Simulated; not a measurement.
# Ni: one candidate structure

Aim: relax Ni from this start, omega type (P6/mmm, No. 191), and see where it ends.

Program: an electronic-structure code. Level of theory: DFT PBEsol, scalar-relativistic, plane waves, PAW. These are calculated values, not measurements.

## (1) The system as given

The structure is hexagonal, space group P6/mmm (No. 191). The conventional cell has a = 4.113 Å, b = 4.113 Å, c = 2.521 Å, α = 90.00°, β = 90.00°, γ = 120.00°. Around Ni (site symmetry 6/mmm) lie 14 Ni at 2.52 to 2.69 Å. Ni (site symmetry -6m2) is surrounded by 11 Ni at 2.37 to 2.69 Å.

Structure file:

```cif
data_structure
_symmetry_space_group_name_H-M 'P 1'
_symmetry_Int_Tables_number 1
_cell_length_a 4.1130
_cell_length_b 4.1130
_cell_length_c 2.5214
_cell_angle_alpha 90.000
_cell_angle_beta 90.000
_cell_angle_gamma 120.000
_cell_volume 36.94
loop_
_atom_site_label
_atom_site_type_symbol
_atom_site_fract_x
_atom_site_fract_y
_atom_site_fract_z
_atom_site_occupancy
Ni1 Ni 0.00000 0.00000 0.00000 1
Ni2 Ni 0.33333 0.66667 0.50000 1
Ni3 Ni 0.66667 0.33333 0.50000 1
```

## (2) Probe: one point at the start

File input.yaml:

```yaml
crystal:
  lattice:
    - [4.1129699552, 0.0, 0.0]
    - [-2.0564849776, 3.5619364662, 0.0]
    - [0.0, 0.0, 2.5214294073]
  atoms:
    - { symbol: Ni, position: [0.0, 0.0, 0.0], spin: 2.0 }
    - { symbol: Ni, position: [0.3333333333, 0.6666666667, 0.5], spin: 2.0 }
    - { symbol: Ni, position: [0.6666666667, 0.3333333333, 0.5], spin: 2.0 }
basis:
  ecutwfc: 420
kpoints:
  mp_grid: { grid: [6, 6, 8] }
hamiltonian:
  xc: pbesol
scf:
  occupations: { method: gaussian, width: 0.1 }
  lower_state_search: "off"
output:
  forces: true
  stress: true
  eigenvalues: true
  populations: true
magnetization:
  spin_polarized: true
```

Log, shortened:

```text
[...]
SCF converged after 17 iterations
Magnetization: 2.1367 μB (28.0684 up, 25.9316 down)
Absolute magnetization: 2.3973 μB (∫|ρ↑−ρ↓|, with the PAW one-centre terms)
Spin contamination: 0.0243 ħ² per cell (⟨S²⟩ above its minimum at these occupations)
Per-site moments (μB) at R_I (Å): [(0.7138026074199, 1.04008963051125), (0.7720127154101262, 0.9795325282057349), (0.7720127154101263, 0.9795325282057349)]
Free energy (F): -17414.097996 eV
[...]
E sigma→0 (E₀):  -17414.079912 eV
Entropy (-TS):   -0.036166 eV (-12.055 meV/atom)
Fermi energy:    15.361679 eV
[...]
--- Forces (eV/Å), atoms counted from 1 ---
  atom   1  Ni    -0.00000000    -0.00000000     0.00000000
  atom   2  Ni    -0.00000000    -0.00000000     0.00000000
  atom   3  Ni     0.00000000     0.00000000     0.00000000
[...]
--- Stress (GPa, compression-positive) ---
      -22.275321      -0.000000       0.000000
       -0.000000     -22.275321       0.000000
        0.000000       0.000000     -23.400031
  P = ⅓ Tr σ = -22.6502 GPa (-226.502 kbar)
--- Band table (eV; the first three rows and the last of 70) ---
[...]
--- Löwdin populations: 3 sites ---
  site symbol       q [e]    m [muB]
     0     Ni     17.8088     0.7065
     1     Ni     17.7663     0.7627
     2     Ni     17.7663     0.7627
  spilling = 0.012196 (of n_electrons = 54.000000)
```

Wall time 7.9 s (1 thread of an x86-64 CPU, shared host); peak memory 0.41 GiB.

Site by site:

| atom | moment in the atom's sphere (μB) | Löwdin electrons |
| --- | --- | --- |
| Ni1 | 0.71 | 17.81 |
| Ni2 | 0.77 | 17.77 |
| Ni3 | 0.77 | 17.77 |

The Löwdin counts miss 0.66 of the 54 electrons, which the atomic orbitals do not span, so they are no charges.

The probe gives pressure -22.7 GPa, largest force 0.00 eV/Å, gap on this mesh none (metal). With stress or forces this large, a rough relaxation on a coarse mesh goes ahead of the careful one.

## (3) A loose first relaxation

File input.yaml:

```yaml
crystal:
  lattice:
    - [4.1129699552, 0.0, 0.0]
    - [-2.0564849776, 3.5619364662, 0.0]
    - [0.0, 0.0, 2.5214294073]
  atoms:
    - { symbol: Ni, position: [0.0, 0.0, 0.0], spin: 0.79 }
    - { symbol: Ni, position: [0.3333333333, 0.6666666667, 0.5], spin: 0.85 }
    - { symbol: Ni, position: [0.6666666667, 0.3333333333, 0.5], spin: 0.85 }
basis:
  ecutwfc: 420
kpoints:
  mp_grid: { grid: [6, 6, 6] }
hamiltonian:
  xc: pbesol
scf:
  occupations: { method: gaussian, width: 0.1 }
  lower_state_search: "off"
output:
  forces: true
  stress: true
  eigenvalues: true
  populations: true
magnetization:
  spin_polarized: true
relax:
  adjacent_minimum: "off"
  f_tol: 0.04
  max_steps: 70
  cell: { stress_tol: 0.4 }
```

Log:

```text
Warning: RAYON_NUM_THREADS=1 ignored (pool sized by the plan → 1); use --threads N
Engine: dft, x86_64-unknown-linux-gnu
Pseudopotentials: kind: paw
Pseudopotential: Ni, paw, valence charge 18, recommended cutoff 420 eV (normal), Ni.paw
Functional definition: PBEsol
  exchange = pbesol_x
  correlation = pbesol_c
Crystal: 3 atoms, lattice volume = 36.939 Å³
Basis set: ecut = 420 eV, 705 PW (Γ), exchange–correlation on 60×60×36 points (8 copies of the dense FFT grid, shifted against one another)
Bands: 34, of which v1, the nominal top of the filled ones, is band 27 counted from 1 (26 counted from 0)
Symmetry: 24 space group operations
Space group: P6/mmm (ITA 191), of the structure as read, at distance tolerance 3.3e-5 Å
Magnetic group: BNS 191.233 (UNI 1463), of the structure as read, at distance tolerance 3.3e-5 Å
k-points: 28 of 216
Non-local potential: Ni, projectors of the file, l = 0: 3, l = 1: 2, l = 2: 3, l = 3: 1
PAW form: soft (Blöchl's): semilocal exchange-correlation on the pseudo side does not see the compensation charge
PAW frozen core: Ni, regenerated for the run's functional, and the local potential with it (the file was generated under x = pbe(κ = 0.804, μ = 0.2195149727645171), c = pbe(β = 0.06672455060314922))
PAW one-centre angular grid: Ni, 590 points (default); XC on 64 Gauss nodes
Initial density: superposition of atomic densities (chi_scale 0.1, normalization cell)
Starting moments: Σ|m| = 2.49 μB on 3 of 3 sites
Initial wavefunctions: pseudopotential atomic-orbital guess
Functional: x = pbesol(κ = 0.804, μ = 0.12345679012345678), c = pbesol(β = 0.046)
iter 1 solved again at ethr=8.43e-4 eV; its pass at ethr=3.10e-3 eV (dr2=4.55e-1 eV) is discarded
SCF iter   1: F=—  HF=-17414.080981 eV  |F-HF|=—  |Δ(HF+E_count)|=         —  Δρ=3.09e-2 (↑2.20e-2 ↓3.09e-2)  dr2=4.54e-1  dr2_m=4.32e-2  M=2.045 μB ∫|m|=2.145 μB  β_m=0.30  ethr=8.43e-4  ⟨swp⟩=1.0  Hψ=8643  notcnv=0
preconditioner: auto → none  [metal: Δε(μ)=0.010 eV  Ē_g=8.438 eV  σ=0.100 eV  W_gap=0.06  n_scr=8 (ndim 8)  ℏωp=33.5 eV  f_vac=0.000  D(μ)=7.39/eV (n_scr^D=136)  sad-step TF]
SCF iter   2: F=—  HF=-17414.099881 eV  |F-HF|=—  |Δ(HF+E_count)|=   1.89e-2  Δρ=3.58e-2 (↑1.38e-2 ↓3.58e-2)  dr2=5.61e-1  dr2_m=7.02e-2  M=2.068 μB ∫|m|=2.199 μB  β_m=0.30  ethr=8.41e-4  ⟨swp⟩=2.8  Hψ=2881  notcnv=0
SCF iter   3: F=—  HF=-17414.552364 eV  |F-HF|=—  |Δ(HF+E_count)|=   4.52e-1  Δρ=1.75e-1 (↑3.41e-2 ↓1.75e-1)  dr2=1.47e1  dr2_m=1.71e0  M=2.224 μB ∫|m|=2.362 μB  β_m=0.30  ethr=8.41e-4  ⟨swp⟩=2.8  Hψ=2999  notcnv=0  defer=37
SCF iter   4: F=—  HF=-17414.092370 eV  |F-HF|=—  |Δ(HF+E_count)|=   4.60e-1  Δρ=1.50e-2 (↑1.50e-2 ↓1.06e-2)  dr2=2.08e-1  dr2_m=7.89e-3  M=2.085 μB ∫|m|=2.264 μB  β_m=0.30  ethr=8.41e-4  ⟨swp⟩=2.3  Hψ=2834  notcnv=0  defer=75
SCF iter   5: F=—  HF=-17414.098375 eV  |F-HF|=—  |Δ(HF+E_count)|=   6.00e-3  Δρ=4.57e-2 (↑5.32e-3 ↓4.57e-2)  dr2=5.90e-1  dr2_m=2.07e-1  M=2.075 μB ∫|m|=2.269 μB  β_m=0.30  ethr=3.84e-4  ⟨swp⟩=2.0  Hψ=2344  notcnv=0  defer=74
SCF iter   6: F=—  HF=-17414.091087 eV  |F-HF|=—  |Δ(HF+E_count)|=   7.29e-3  Δρ=1.11e-2 (↑6.07e-3 ↓1.11e-2)  dr2=9.27e-3  dr2_m=2.46e-2  M=2.088 μB ∫|m|=2.296 μB  β_m=0.30  ethr=3.84e-4  ⟨swp⟩=2.0  Hψ=2131  notcnv=0  defer=74
SCF iter   7: F=—  HF=-17414.093941 eV  |F-HF|=—  |Δ(HF+E_count)|=   2.85e-3  Δρ=1.22e-2 (↑4.34e-3 ↓1.22e-2)  dr2=2.38e-2  dr2_m=2.24e-2  M=2.091 μB ∫|m|=2.310 μB  β_m=0.30  ethr=1.72e-5  ⟨swp⟩=1.0  Hψ=2022  notcnv=0  defer=74
SCF iter   8: F=—  HF=-17414.095193 eV  |F-HF|=—  |Δ(HF+E_count)|=   1.25e-3  Δρ=4.34e-3 (↑4.34e-3 ↓4.20e-3)  dr2=1.73e-5  dr2_m=6.17e-3  M=2.097 μB ∫|m|=2.324 μB  β_m=0.30  ethr=1.72e-5  ⟨swp⟩=1.1  Hψ=1834  notcnv=0  defer=74
SCF iter   9: F=—  HF=-17414.096034 eV  |F-HF|=—  |Δ(HF+E_count)|=   8.42e-4  Δρ=5.60e-3 (↑3.29e-3 ↓5.60e-3)  dr2=2.18e-3  dr2_m=6.60e-3  M=2.100 μB ∫|m|=2.334 μB  β_m=0.30  ethr=3.20e-8  ⟨swp⟩=2.2  Hψ=3325  notcnv=0  defer=74
SCF iter  10: F=—  HF=-17414.096657 eV  |F-HF|=—  |Δ(HF+E_count)|=   6.23e-4  Δρ=5.53e-3 (↑2.58e-3 ↓5.53e-3)  dr2=3.87e-3  dr2_m=5.34e-3  M=2.103 μB ∫|m|=2.343 μB  β_m=0.30  ethr=3.20e-8  ⟨swp⟩=2.0  Hψ=2731  notcnv=0  defer=74
SCF iter  11: F=—  HF=-17414.096928 eV  |F-HF|=—  |Δ(HF+E_count)|=   2.71e-4  Δρ=2.80e-3 (↑2.35e-3 ↓2.80e-3)  dr2=1.06e-4  dr2_m=2.24e-3  M=2.106 μB ∫|m|=2.351 μB  β_m=0.30  ethr=3.20e-8  ⟨swp⟩=2.1  Hψ=2955  notcnv=0  defer=74
Mixer restart at iter 11: flushing history
spin-set hold released at iteration 11 (site moments contracting): the magnetisation degrees of freedom join the quasi-Newton model from the next iteration; the mixer history was flushed
SCF iter  12: F=—  HF=-17414.097280 eV  |F-HF|=—  |Δ(HF+E_count)|=   3.52e-4  Δρ=2.48e-3 (↑2.48e-3 ↓2.43e-3)  dr2=4.93e-3  dr2_m=7.87e-4  M=2.109 μB ∫|m|=2.357 μB  β_m=0.33  ethr=3.20e-8  ⟨swp⟩=2.2  Hψ=3323  notcnv=0  defer=74
SCF iter  13: F=—  HF=-17414.105220 eV  |F-HF|=—  |Δ(HF+E_count)|=   7.94e-3  Δρ=2.50e-2 (↑3.32e-3 ↓2.50e-2)  dr2=2.64e-1  dr2_m=4.12e-2  M=2.109 μB ∫|m|=2.359 μB  β_m=0.01  ethr=3.20e-8  ⟨swp⟩=3.2  Hψ=4450  notcnv=0  defer=72  recentre
SCF iter  14: F=—  HF=-17414.097186 eV  |F-HF|=—  |Δ(HF+E_count)|=   8.03e-3  Δρ=1.98e-3 (↑1.98e-3 ↓1.73e-3)  dr2=7.94e-5  dr2_m=1.15e-3  M=2.109 μB ∫|m|=2.359 μB  β_m=0.02  ethr=3.20e-8  ⟨swp⟩=3.2  Hψ=4335  notcnv=0  defer=71
SCF iter  15: F=—  HF=-17414.097299 eV  |F-HF|=—  |Δ(HF+E_count)|=   1.14e-4  Δρ=1.69e-3 (↑1.69e-3 ↓1.57e-3)  dr2=2.07e-5  dr2_m=8.91e-4  M=2.111 μB ∫|m|=2.364 μB  β_m=0.03  ethr=3.20e-8  ⟨swp⟩=2.0  Hψ=2653  notcnv=0  defer=71
SCF iter  16: F=—  HF=-17414.097509 eV  |F-HF|=—  |Δ(HF+E_count)|=   2.10e-4  Δρ=9.37e-4 (↑9.37e-4 ↓7.54e-4)  dr2=3.38e-5  dr2_m=2.33e-4  M=2.117 μB ∫|m|=2.377 μB  β_m=0.29  ethr=3.20e-8  ⟨swp⟩=2.1  Hψ=3001  notcnv=0  defer=71
SCF iter  17: F=—  HF=-17414.097546 eV  |F-HF|=—  |Δ(HF+E_count)|=   3.63e-5  Δρ=8.14e-4 (↑3.02e-4 ↓8.14e-4)  dr2=1.68e-4  dr2_m=8.27e-5  M=2.125 μB ∫|m|=2.392 μB  β_m=0.64  ethr=3.20e-8  ⟨swp⟩=2.1  Hψ=3219  notcnv=0  defer=71
SCF iter  18: F=—  HF=-17414.097620 eV  |F-HF|=—  |Δ(HF+E_count)|=   7.45e-5  Δρ=1.33e-3 (↑4.75e-4 ↓1.33e-3)  dr2=7.98e-4  dr2_m=1.09e-4  M=2.127 μB ∫|m|=2.392 μB  β_m=0.49  ethr=3.20e-8  ⟨swp⟩=2.1  Hψ=3407  notcnv=0  defer=71  recentre
SCF iter  19: F=—  HF=-17414.097573 eV  |F-HF|=—  |Δ(HF+E_count)|=   4.71e-5  Δρ=4.30e-4 (↑4.97e-5 ↓4.30e-4)  dr2=6.93e-5  dr2_m=1.40e-5  M=2.130 μB ∫|m|=2.394 μB  β_m=0.51  ethr=3.20e-8  ⟨swp⟩=2.1  Hψ=3440  notcnv=0  defer=71
SCF iter  20: F=—  HF=-17414.097572 eV  |F-HF|=—  |Δ(HF+E_count)|=   1.06e-6  Δρ=3.29e-4 (↑2.95e-5 ↓3.29e-4)  dr2=3.94e-5  dr2_m=8.56e-6  M=2.131 μB ∫|m|=2.395 μB  β_m=0.76  ethr=3.20e-8  ⟨swp⟩=1.1  Hψ=1848  notcnv=0  defer=71
SCF iter  21: F=—  HF=-17414.097571 eV  |F-HF|=—  |Δ(HF+E_count)|=   9.01e-7  Δρ=8.49e-5 (↑8.04e-6 ↓8.49e-5)  dr2=2.83e-6  dr2_m=5.31e-7  M=2.131 μB ∫|m|=2.396 μB  β_m=0.67  ethr=3.20e-8  ⟨swp⟩=1.0  Hψ=1829  notcnv=0  defer=71
SCF iter  22: F=—  HF=-17414.097571 eV  |F-HF|=—  |Δ(HF+E_count)|=   7.94e-8  Δρ=1.91e-5 (↑5.02e-6 ↓1.91e-5)  dr2=1.68e-7  dr2_m=2.27e-8  M=2.131 μB ∫|m|=2.396 μB  β_m=0.63  ethr=5.25e-9  ⟨swp⟩=1.1  Hψ=1832  notcnv=0  defer=71
SCF iter  23: F=—  HF=-17414.097571 eV  |F-HF|=—  |Δ(HF+E_count)|=   5.86e-9  Δρ=2.51e-5 (↑3.43e-6 ↓2.51e-5)  dr2=2.67e-7  dr2_m=4.14e-8  M=2.131 μB ∫|m|=2.396 μB  β_m=0.63  ethr=1.85e-10  ⟨swp⟩=7.3  Hψ=6322  notcnv=0
SCF iter  24: F=-17414.097571 eV  HF=-17414.097571 eV  |F-HF|=2.66e-10  |Δ(HF+E_count)|=   6.27e-9  Δρ=1.23e-6 (↑7.28e-7 ↓1.23e-6)  dr2=6.48e-11  dr2_m=2.77e-10  M=2.131 μB ∫|m|=2.396 μB  ethr=1.85e-10  ⟨swp⟩=2.4  Hψ=5402  notcnv=0
SCF 1 converged in 24 iterations: F = -17414.097571 eV  dr2 = 6.48e-11
relax step   1: F+E_penalty+E_count = -17414.09757115 eV  Δ(F+E_penalty+E_count) = +0.000e0 eV  max|allowed force component| = 2.101e-17 eV/Å  Δτ_max = 0.0000 Å  P = -22.661 GPa  Ω = 36.939 Å³  (24 SCF iters, dr2 threshold 1.00e-7 eV, accepted)
[... 23 lines left out ...]
relax step   2: F+E_penalty+E_count = -17414.45994566 eV  Δ(F+E_penalty+E_count) = -3.624e-1 eV  max|allowed force component| = 3.585e-17 eV/Å  Δτ_max = 0.0000 Å  P = -10.716 GPa  Ω = 33.604 Å³  energy of the carried Pulay correction = +9.175e-4 eV  (13 SCF iters, dr2 threshold 3.00e-7 eV, accepted)
[... 22 lines left out ...]
relax step   3: F+E_penalty+E_count = -17414.51612267 eV  Δ(F+E_penalty+E_count) = -5.618e-2 eV  max|allowed force component| = 8.095e-17 eV/Å  Δτ_max = 0.0000 Å  P = +4.884 GPa  Ω = 31.086 Å³  energy of the carried Pulay correction = +1.670e-3 eV  (15 SCF iters, dr2 threshold 3.00e-7 eV, accepted)
[... 15 lines left out ...]
relax step   4: F+E_penalty+E_count = -17414.52598140 eV  Δ(F+E_penalty+E_count) = -9.859e-3 eV  max|allowed force component| = 9.252e-18 eV/Å  Δτ_max = 0.0000 Å  P = +0.014 GPa  Ω = 31.755 Å³  energy of the carried Pulay correction = +1.464e-3 eV  (11 SCF iters, dr2 threshold 3.00e-7 eV, accepted)
[... 15 lines left out ...]
relax step   5: F+E_penalty+E_count = -17414.52347389 eV  Δ(F+E_penalty+E_count) = +2.508e-3 eV  max|allowed force component| = 6.553e-18 eV/Å  Δτ_max = 0.0000 Å  P = +0.073 GPa  Ω = 31.755 Å³  stress off target by 1.17e-1 GPa  SCF on the basis re-selected at this cell (its energy is not comparable with the rows above)  (10 SCF iters)
basis re-selected at this cell: Δ(F+E_penalty+E_count) = +2.508e-3 eV, ΔP = +0.059 GPa vs the last step (what re-selecting the basis moved, of the pressure what is left beyond the Pulay correction that the steps carried, after the strain that the cell walked since its last selection, with what the two solves' SCF thresholds leave and, on support functions, any second-order correction that the steps lacked; it is no measure of the basis error at this ecutwfc). The dense FFT grid was sized anew with the basis: this SCF ran on 27×27×16 points, the steps before it on 30×30×18, so part of this shift can come from that change (see relax.cell in the input reference). This SCF's stress stands 1.17e-1 GPa from its target on what of the cell is left free (relax.cell.stress_tol is 4.00e-1 GPa) and its largest allowed force component is 6.55e-18 eV/Å (relax.f_tol is 4.00e-2 eV/Å): within both
SCF converged after 10 iterations
Magnetization: 1.9295 μB (27.9647 up, 26.0353 down)
Absolute magnetization: 2.1446 μB (∫|ρ↑−ρ↓|, with the PAW one-centre terms)
Spin contamination: 0.0172 ħ² per cell (⟨S²⟩ above its minimum at these occupations)
Per-site moments (μB) at R_I (Å): [(0.6445820909767433, 0.9813901343504171), (0.6924495582214714, 0.9349628939702517), (0.6924495582214719, 0.9349628939702517)]
Free energy (F): -17414.523474 eV
Harris-Foulkes:  -17414.523474 eV  (|F-HF|=3.97e-10)
Internal energy: -17414.491945 eV  (E = F + TS)
E sigma→0 (E₀):  -17414.507710 eV
Entropy (-TS):   -0.031529 eV (-10.510 meV/atom)
Fermi energy:    18.599588 eV
--- Per-component energies (eV) ---
  E_band       = -827.107962
  E_kinetic    = 849.165193
  E_local      = -10200.441544  (includes V_loc(G=0)·N_el)
  E_nonlocal   = 1909.216032
  E_hartree    = 4255.883283
  E_xc         = -254.106706
  E_vxc        = -328.881458  (∫ρ·V_xc dr)
  E_paw        = -4783.630370  (= ΣΔE_a)
  E_vpaw       = -1567.934051  (= ΣTr[D̂ρ^β])
  E_aug_tail   = 0.001302  (compensation charges beyond the density's cutoff)
  E_ewald      = -9191.171002
  E_core_change = 0.591867  (= ΣΔE_core)
  E_smearing   = -0.031529  (= −TS)
  E_closure    = -0.000000  (closes the sum)
  Σ components = -17414.523474   (vs F -17414.523474, Δ=0.00e0)
--- Forces (eV/Å), atoms counted from 1 ---
  atom   1  Ni     0.00000000     0.00000000     0.00000000
  atom   2  Ni     0.00000000     0.00000000    -0.00000000
  atom   3  Ni    -0.00000000    -0.00000000     0.00000000
  max |Σ_I F_I| component: 4.63e-18 eV/Å
--- Stress (GPa, compression-positive) ---
        0.051407       0.000000       0.000000
        0.000000       0.051407      -0.000000
        0.000000      -0.000000       0.116860
  P = ⅓ Tr σ = 0.0732 GPa (0.732 kbar)
--- Band table (eV; the first three rows and the last of 56) ---
  k-point 0 ↑: bands = ["-84.8039", "-84.7459", "-84.6765", "-45.5045", "-45.5045", "-45.3229", "-45.3229", "-45.1751", "-45.1492", "-45.1492", "-45.0335", "-44.9976", "9.2721", "14.1757", "15.2749", "15.2749", "15.2774", "15.2774", "15.5602", "15.9600", "16.4196", "16.4196", "17.0257", "17.0257", "17.0265", "17.0265", "18.1768", "18.1768", "24.7344", "24.7344", "24.7696", "24.7696", "27.1575", "27.3034"]
[... 3 lines left out ...]
--- Relaxed structure (4 steps of the walk, 4 accepted, 1 SCFs on fresh bases) ---
  F+E_penalty+E_count = -17414.52347389 eV   max|allowed force component| = 6.553e-18 eV/Å   (the final SCF, on the basis selected at the relaxed cell)
  cell:  # Å, volume = 31.7549 Å³
    - [3.925826025571173, -7.928272976107124e-35, 0.0]
    - [-1.9629130127855865, 3.3998650689827334, 0.0]
    - [0.0, 0.0, 2.3791275984252533]
  atoms:
    - { symbol: Ni, position: [5.423017890415599e-34, 1.4418598517305512e-34, 0.0] }
    - { symbol: Ni, position: [0.33333333333333337, 0.6666666666666667, 0.5000000000000001] }
    - { symbol: Ni, position: [0.6666666666666667, 0.33333333333333337, 0.5000000000000001] }
--- Löwdin populations: 3 sites ---
  site symbol       q [e]    m [muB]
     0     Ni     17.8077     0.6353
     1     Ni     17.7604     0.6859
     2     Ni     17.7604     0.6859
  spilling = 0.012433 (of n_electrons = 54.000000)
```

Wall time 29 s (1 thread of an x86-64 CPU, shared host); peak memory 0.41 GiB.

The steps of the relaxation:

| step | E - E(step 1) (eV/cell) | largest force component (eV/Å) | pressure (GPa) | volume (Å³) |
| --- | --- | --- | --- | --- |
| 1 | 0.0000 | 0.0000 | -22.66 | 36.94 |
| 2 | -0.3624 | 0.0000 | -10.72 | 33.60 |
| 3 | -0.4186 | 0.0000 | 4.88 | 31.09 |
| 4 | -0.4284 | 0.0000 | 0.01 | 31.75 |
| 5 | -0.4259 | 0.0000 | 0.07 | 31.75 |

Step 1 is the start. Step 5 repeats the geometry before it on a plane-wave basis chosen anew for that cell, so its energy need not be comparable with the rows above.

|  | before | after | change |
| --- | --- | --- | --- |
| a (Å) | 4.113 | 3.926 | -4.6 % |
| b (Å) | 4.113 | 3.926 | -4.6 % |
| c (Å) | 2.521 | 2.379 | -5.6 % |
| volume (Å³/atom) | 12.31 | 10.58 | -14.0 % |
| shortest distance (Å) | 2.375 | 2.267 | -4.6 % |
| space group (0.01 Å) | P6/mmm | P6/mmm | same |

The run keeps the 24 symmetry operations of the start, so it could not have lowered the symmetry.

Per atom:

| atom | moment in the atom's sphere (μB) | Löwdin electrons |
| --- | --- | --- |
| Ni1 | 0.64 | 17.81 |
| Ni2 | 0.69 | 17.76 |
| Ni3 | 0.69 | 17.76 |

The Löwdin counts miss 0.67 of the 54 electrons, which the atomic orbitals do not span, so they are no charges.

(Continued in part 2 of 2.)
